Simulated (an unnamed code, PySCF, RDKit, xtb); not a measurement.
# Solving Si2HClOF, step by step

Given the formula Si2HClOF (odd number of electrons) and nothing else, which arrangement of the atoms is the most stable in the gas at 298.15 K, and what are its properties?

Plan: many cheap relaxations first (GFN2-xTB), then density-functional screening, relaxation at PBE0-D3(BJ)/def2-SVP, vibrations and a final energy. The numbers are computed, not measured.

7 further runs of the same task are left out: 7 set aside as unsound or not needed.

## Step 1: Possible bonding patterns

A program enumerates the bonding patterns with one Lewis structure each (two rings at most, one unusual centre or charged pair), with their diastereomers. O–O, O–halogen and N–halogen bonds and N–N–N chains are not drawn. That gives 20 candidates.

c126 O/[Si](F)=[Si]\Cl; c172 F[SiH]O[Si]Cl; c286 O/[Si](Cl)=[Si]\F; c293 F[Si]O[SiH]Cl; c303 O/[Si]=[Si](\F)Cl; c312 O=[SiH][Si](F)Cl; c347 O=[Si][Si@H](F)Cl; c403 F[Si]1O[Si@@H]1Cl; c450 O/[Si]=[Si](/F)Cl; c512 O=[Si](F)[SiH]Cl; c533 [O][Si@H](Cl)[Si]F; c560 O/[Si](Cl)=[Si]/F; c583 F[Si@@H]1O[Si]1Cl; c594 [O][Si@H](F)[Si]Cl; c884 O/[Si](F)=[Si]/Cl; c905 [O][Si@](F)([SiH])Cl; c916 O=[Si](Cl)[SiH]F; c937 F[Si@]1(Cl)O[SiH]1; c956 F[Si-]1[OH+][Si]1Cl; c986 F[Si](Cl)O[SiH].

Candidates are built by distance geometry, with a force field where one applies, in up to four conformers (letters a to d). 6 starts with atoms placed at random are added, to find patterns that the rules miss.

Q: Predict the outcome of this search (final energies at CCSD(T)/def2-SVP).

| quantity | value |
| --- | --- |
| lowest structure found | F[Si@H](Cl)O[Si], doublet, C1 |
| next finalist | F[Si]O[SiH]Cl, doublet, 6.5 kcal/mol higher in G |
| share at equilibrium, among the finalists | 100.0 % |
| harmonic wavenumbers, lowest and highest (PBE0-D3(BJ)/def2-SVP) | 56 and 2354 cm⁻¹ |
| rotational constants, same geometry | 0.1201, 0.05428, 0.04071 cm⁻¹ |
| dipole moment (PBE0/def2-TZVPD) | 1.22 D |
| HOMO energy (highest over α and β) (PBE0/def2-TZVPD) | -4.96 eV |
| LUMO energy (lowest over α and β) (PBE0/def2-TZVPD) | -2.73 eV |
| lowest excitation (TD-CAM-B3LYP/def2-SVPD) | 0.13 eV (f = 0.000) |
| strongest of the states computed, same level | 4.53 eV (f = 0.061) |
| vertical ionisation energy (to the singlet cation) | 7.21 eV |
| vertical electron affinity | -0.03 eV (unbound: the value depends on the basis) |
| vertical quartet less doublet | +3.38 eV |

`F[Si@H](Cl)O[Si]` comes out lowest. It came from a random start; the drawn patterns missed it. The margin of 6.5 kcal/mol over the next finalist is beyond the usual error of the last level; it says nothing of structures that weren't ranked. GFN2-xTB, r2SCAN-D4/def2-SVP, PBE0-D3(BJ)/def2-SVP, HF/def2-SVP and MP2/def2-SVP already put its bonding pattern lowest among the structures in one piece; HF/STO-3G favours the doublet F[SiH]O[Si]Cl. 10 minima inside the window were never screened. The stability test raises a flag; for an open shell a flag towards a general spinor solution can be the free rotation of the spin. The search is not exhaustive (a finite list of starts, one conformer a finalist), so a lower isomer can't be ruled out. Patterns outside the rules of the enumeration were met only by chance.
